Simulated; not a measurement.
# FH₄OSi₂ radical: an energy map over two coordinates

A grid of calculations on FH4OSi2, SMILES F[SiH2]O[SiH2], spin multiplicity 2, to see where the energy is lowest and how it rises around there.

Method: UKS PBE0-D4/def2-SVP; program: unnamed code.

### 1 The system as given

SMILES `F[SiH2]O[SiH2]`, 8 atoms, charge 0, spin multiplicity 2.

Atoms are counted from 1 here; the program's logs count them from 0.

Bond lengths: F1–Si2 1.634 Å, Si2–O3 1.661 Å, Si2–H5 1.494 Å, Si2–H6 1.499 Å, O3–Si4 1.686 Å, Si4–H7 1.509 Å, Si4–H8 1.515 Å. Angles: F1–Si2–O3 109.3°, F1–Si2–H5 108.3°, F1–Si2–H6 107.3°, O3–Si2–H5 107.8°, O3–Si2–H6 110.4°, H5–Si2–H6 113.7°, Si2–O3–Si4 143.1°, O3–Si4–H7 107.0°, O3–Si4–H8 109.7°, H7–Si4–H8 110.3°.

As a file:

```
atom     x (Å)     y (Å)     z (Å)
  F1  -0.24923   1.89621   1.42223
 Si2   0.39295   1.28522   0.04972
  O3  -0.43463  -0.09009  -0.37889
 Si4  -0.77242  -1.66770   0.10942
  H5   0.20717   2.28802  -1.04188
  H6   1.82959   0.96354   0.33366
  H7  -1.39234  -2.37251  -1.07159
  H8   0.51109  -2.35978   0.52143
```

This geometry comes from a loose relaxation at PBE in a small basis, which is not shown.

### 2 Geometry optimisation

File input.yaml:

```yaml
crystal:
  periodic: [false, false, false]
  atoms:
    - { symbol: F, position_ang: [-0.249225, 1.896212, 1.422234] }
    - { symbol: Si, position_ang: [0.392955, 1.285216, 0.049718] }
    - { symbol: O, position_ang: [-0.434629, -0.090088, -0.378885] }
    - { symbol: Si, position_ang: [-0.772422, -1.667705, 0.109417] }
    - { symbol: H, position_ang: [0.207174, 2.288021, -1.041885] }
    - { symbol: H, position_ang: [1.829594, 0.963538, 0.333659] }
    - { symbol: H, position_ang: [-1.392344, -2.372513, -1.071585] }
    - { symbol: H, position_ang: [0.511095, -2.359782, 0.521427] }
magnetization:
  spin_polarized: true
  initial_magnetization: 1
basis:
  gaussian: { orbitals: def2-SVP }
hamiltonian:
  xc: pbe0
  dispersion: d4
output:
  forces: true
relax:
  f_tol: 0.003
  max_steps: 120
```

Command:

```sh
> dft run input.yaml --threads 1 --pin off --max-ram 2560MiB --backend cpu --events-out ev --progress --plain --runs-dir out
```

Output:

```text
Warning: RAYON_NUM_THREADS=1 ignored (pool sized by the plan → 1); use --threads N
The last accepted step is kept in <dir> (removed where the run ends without a failure and the disk answers)
Engine: dft, aarch64-unknown-linux-gnu
Functional definition: PBE0
  parameter a = 0.25
  parameter kappa = 0.804
  parameter beta = 0.06672455060314922
  exchange = (1 - a)*pbe_x(kappa = kappa, mu = beta*pi^2/3) + a*exact_x
  correlation = pbe_c(beta = beta)
840 factors; integrals over basis functions are off by at most 3.4e-4 eV
mean field evaluation 1: about -20561.6904 eV, gradient 3.6e1 eV
mean field evaluation 2: about -20551.7320 eV, gradient 6.3e1 eV
mean field evaluation 4: about -20566.0269 eV, gradient 3.5e0 eV
mean field evaluation 8: about -20566.0668 eV, gradient 6.7e-2 eV
mean field evaluation 16: about -20566.0668 eV, gradient 3.7e-5 eV
mean field -20566.06683782 eV, -755.7890161092 hartree, gradient 3.7e-5 eV, S^2 0.751422; 0 other end points of the search recorded, 0 dependent functions left out
the calculation of the forces begins
reference -20566.06686532 eV, -755.7890171197 hartree; 25, 24 occupied and 59, 60 virtual orbitals, 840 factors
relax step   1: F+E_penalty+E_count = -20566.20623237 eV  Δ(F+E_penalty+E_count) = +0.000e0 eV  max|allowed force component| = 4.282e-1 eV/Å  Δτ_max = 0.0000 Å  (27 SCF iters, accepted)
these checks for a lower state are left out or cut short: starts, cluster_reference, orbital_swaps, neighbouring_geometries, increment
840 factors; integrals over basis functions are off by at most 3.4e-4 eV
mean field -20566.08188211 eV, -755.7895689767 hartree, gradient 1.4e-5 eV, S^2 0.751417; 0 other end points of the search recorded, 0 dependent functions left out
the calculation of the forces begins
reference -20566.08190959 eV, -755.7895699864 hartree; 25, 24 occupied and 59, 60 virtual orbitals, 840 factors
relax step   2: F+E_penalty+E_count = -20566.22141176 eV  Δ(F+E_penalty+E_count) = -1.518e-2 eV  max|allowed force component| = 2.355e-1 eV/Å  Δτ_max = 0.0147 Å  (27 SCF iters, accepted)
these checks for a lower state are left out or cut short: starts, cluster_reference, orbital_swaps, neighbouring_geometries, increment
840 factors; integrals over basis functions are off by at most 3.3e-4 eV
mean field -20566.08583129 eV, -755.7897141061 hartree, gradient 1.3e-5 eV, S^2 0.751412; 0 other end points of the search recorded, 0 dependent functions left out
the calculation of the forces begins
reference -20566.08585877 eV, -755.7897151161 hartree; 25, 24 occupied and 59, 60 virtual orbitals, 840 factors
relax step   3: F+E_penalty+E_count = -20566.22558833 eV  Δ(F+E_penalty+E_count) = -4.177e-3 eV  max|allowed force component| = 3.534e-2 eV/Å  Δτ_max = 0.0125 Å  (27 SCF iters, accepted)
[... from here on, the SCF cycles and remarks between the steps are left out ...]
relax step   4: F+E_penalty+E_count = -20566.22576547 eV  Δ(F+E_penalty+E_count) = -1.771e-4 eV  max|allowed force component| = 3.029e-2 eV/Å  Δτ_max = 0.0035 Å  (24 SCF iters, accepted)
relax step   5: F+E_penalty+E_count = -20566.22706892 eV  Δ(F+E_penalty+E_count) = -1.303e-3 eV  max|allowed force component| = 3.383e-2 eV/Å  Δτ_max = 0.0554 Å  (25 SCF iters, accepted)
relax step   6: F+E_penalty+E_count = -20566.22676091 eV  Δ(F+E_penalty+E_count) = +3.080e-4 eV  max|allowed force component| = 6.965e-2 eV/Å  Δτ_max = 0.0403 Å  (26 SCF iters, rejected (line search))
relax step   7: F+E_penalty+E_count = -20566.22742068 eV  Δ(F+E_penalty+E_count) = -3.518e-4 eV  max|allowed force component| = 3.991e-3 eV/Å  Δτ_max = 0.0190 Å  (26 SCF iters, accepted)
relax step   8: F+E_penalty+E_count = -20566.22750907 eV  Δ(F+E_penalty+E_count) = -8.839e-5 eV  max|allowed force component| = 7.299e-3 eV/Å  Δτ_max = 0.0195 Å  (27 SCF iters, accepted)
relax step   9: F+E_penalty+E_count = -20566.22752604 eV  Δ(F+E_penalty+E_count) = -1.697e-5 eV  max|allowed force component| = 8.354e-3 eV/Å  Δτ_max = 0.0111 Å  (25 SCF iters, accepted)
relax step  10: F+E_penalty+E_count = -20566.22755811 eV  Δ(F+E_penalty+E_count) = -3.207e-5 eV  max|allowed force component| = 6.092e-3 eV/Å  Δτ_max = 0.0044 Å  (23 SCF iters, accepted)
relax step  11: F+E_penalty+E_count = -20566.22761876 eV  Δ(F+E_penalty+E_count) = -6.065e-5 eV  max|allowed force component| = 7.960e-3 eV/Å  Δτ_max = 0.0143 Å  (26 SCF iters, accepted)
relax step  12: F+E_penalty+E_count = -20566.22769432 eV  Δ(F+E_penalty+E_count) = -7.556e-5 eV  max|allowed force component| = 2.312e-2 eV/Å  Δτ_max = 0.0276 Å  (26 SCF iters, accepted)
relax step  13: F+E_penalty+E_count = -20566.22776246 eV  Δ(F+E_penalty+E_count) = -6.814e-5 eV  max|allowed force component| = 3.530e-2 eV/Å  Δτ_max = 0.0259 Å  (26 SCF iters, accepted)
relax step  14: F+E_penalty+E_count = -20566.22781073 eV  Δ(F+E_penalty+E_count) = -4.827e-5 eV  max|allowed force component| = 3.641e-2 eV/Å  Δτ_max = 0.0161 Å  (26 SCF iters, accepted)
relax step  15: F+E_penalty+E_count = -20566.22786260 eV  Δ(F+E_penalty+E_count) = -5.187e-5 eV  max|allowed force component| = 2.977e-2 eV/Å  Δτ_max = 0.0211 Å  (26 SCF iters, accepted)
relax step  16: F+E_penalty+E_count = -20566.22790033 eV  Δ(F+E_penalty+E_count) = -3.773e-5 eV  max|allowed force component| = 1.775e-2 eV/Å  Δτ_max = 0.0249 Å  (26 SCF iters, accepted)
relax step  17: F+E_penalty+E_count = -20566.22794113 eV  Δ(F+E_penalty+E_count) = -4.080e-5 eV  max|allowed force component| = 1.270e-2 eV/Å  Δτ_max = 0.0243 Å  (26 SCF iters, accepted)
relax step  18: F+E_penalty+E_count = -20566.22797938 eV  Δ(F+E_penalty+E_count) = -3.825e-5 eV  max|allowed force component| = 9.751e-3 eV/Å  Δτ_max = 0.0238 Å  (26 SCF iters, accepted)
relax step  19: F+E_penalty+E_count = -20566.22800854 eV  Δ(F+E_penalty+E_count) = -2.916e-5 eV  max|allowed force component| = 1.307e-2 eV/Å  Δτ_max = 0.0349 Å  (25 SCF iters, accepted)
relax step  20: F+E_penalty+E_count = -20566.22801641 eV  Δ(F+E_penalty+E_count) = -7.870e-6 eV  max|allowed force component| = 1.015e-2 eV/Å  Δτ_max = 0.0104 Å  (25 SCF iters, accepted)
relax step  21: F+E_penalty+E_count = -20566.22802303 eV  Δ(F+E_penalty+E_count) = -6.618e-6 eV  max|allowed force component| = 7.208e-3 eV/Å  Δτ_max = 0.0109 Å  (25 SCF iters, accepted)
relax step  22: F+E_penalty+E_count = -20566.22802566 eV  Δ(F+E_penalty+E_count) = -2.637e-6 eV  max|allowed force component| = 4.573e-3 eV/Å  Δτ_max = 0.0079 Å  (24 SCF iters, accepted)
relax step  23: F+E_penalty+E_count = -20566.22802552 eV  Δ(F+E_penalty+E_count) = +1.424e-7 eV  max|allowed force component| = 4.494e-3 eV/Å  Δτ_max = 0.0079 Å  (24 SCF iters, rejected (line search))
these checks for a lower state are left out or cut short: starts, cluster_reference, orbital_swaps, neighbouring_geometries, increment
840 factors; integrals over basis functions are off by at most 3.0e-4 eV
mean field -20566.08863172 eV, -755.7898170200 hartree, gradient 6.0e-5 eV, S^2 0.751401; 0 other end points of the search recorded, 0 dependent functions left out
the calculation of the forces begins
reference -20566.08865921 eV, -755.7898180303 hartree; 25, 24 occupied and 59, 60 virtual orbitals, 840 factors
relax step  24: F+E_penalty+E_count = -20566.22802738 eV  Δ(F+E_penalty+E_count) = -1.711e-6 eV  max|allowed force component| = 1.072e-3 eV/Å  Δτ_max = 0.0039 Å  (21 SCF iters, accepted)
840 factors; integrals over basis functions are off by at most 3.0e-4 eV
mean field -20566.08863172 eV, -755.7898170200 hartree, gradient 6.0e-5 eV, S^2 0.751401; 1 other end points of the search recorded, 0 dependent functions left out
the calculation of the forces begins
reference -20566.08865921 eV, -755.7898180303 hartree; 25, 24 occupied and 59, 60 virtual orbitals, 840 factors
Total energy: -20566.22805487 eV, -755.7949407263 hartree
Atom 0 at    -0.152823     1.775575     1.466698 Å, force     0.000137    -0.000192    -0.000354 eV/Å
Atom 1 at     0.413045     1.285768     0.030211 Å, force    -0.000197     0.000878     0.000074 eV/Å
Atom 2 at    -0.320141    -0.123790    -0.382005 Å, force     0.000492    -0.001072     0.000511 eV/Å
Atom 3 at    -0.829104    -1.646397     0.065342 Å, force    -0.000171     0.000359    -0.000102 eV/Å
Atom 4 at     0.066076     2.315392    -0.977968 Å, force    -0.000265     0.000066    -0.000090 eV/Å
Atom 5 at     1.877279     1.081730     0.179032 Å, force     0.000118    -0.000172     0.000149 eV/Å
Atom 6 at    -1.255336    -2.364463    -1.175740 Å, force    -0.000187     0.000108    -0.000204 eV/Å
Atom 7 at     0.293202    -2.380916     0.738529 Å, force     0.000074     0.000025     0.000015 eV/Å
Dipole moment:     0.095039    -0.129306    -0.157034 e Å
```

It took 93 s on 1 thread of Arm Neoverse V2, shared host; peak memory 0.22 GiB.

Along the way:

```
step  energy from step 1 (eV)  largest force component (eV/Å)
   1                   0.0000                          0.4282
   2                  -0.0152                          0.2355
   3                  -0.0194                          0.0353
   4                  -0.0195                          0.0303
   5                  -0.0208                          0.0338
   6                  -0.0205                          0.0697
   7                  -0.0212                          0.0040
   8                  -0.0213                          0.0073
   9                  -0.0213                          0.0084
  10                  -0.0213                          0.0061
  11                  -0.0214                          0.0080
  12                  -0.0215                          0.0231
  13                  -0.0215                          0.0353
  14                  -0.0216                          0.0364
  15                  -0.0216                          0.0298
  16                  -0.0217                          0.0177
  17                  -0.0217                          0.0127
  18                  -0.0217                          0.0098
  19                  -0.0218                          0.0131
  20                  -0.0218                          0.0102
  21                  -0.0218                          0.0072
  22                  -0.0218                          0.0046
  23                  -0.0218                          0.0045
  24                  -0.0218                          0.0011
```

Distances of close pairs at the start and the end, largest changes first:

```
  bond  before (Å)  after (Å)  change (Å)
Si2–O3       1.661      1.641      -0.020
O3–Si4       1.686      1.667      -0.019
Si4–H8       1.515      1.501      -0.015
F1–Si2       1.634      1.620      -0.014
Si2–H6       1.499      1.486      -0.013
Si4–H7       1.509      1.496      -0.013
Si2–H5       1.494      1.482      -0.012
```

### 3 The grid

The axes are (1) angle Si2–O3–Si4 (carried through 180): 11 values from 130.6 to 229.4 °; (2) change of the bonds O3–Si2, O3–Si4, all alike: 11 values from −0.182 to 0.281 Å.

Nothing else is relaxed (all other coordinates rigid). Energies count from the relaxed molecule at the same level. Points are written as (first, second).

Below, 3 of the grid's runs; all are launched alike.

(Continued in part 2 of 2.)
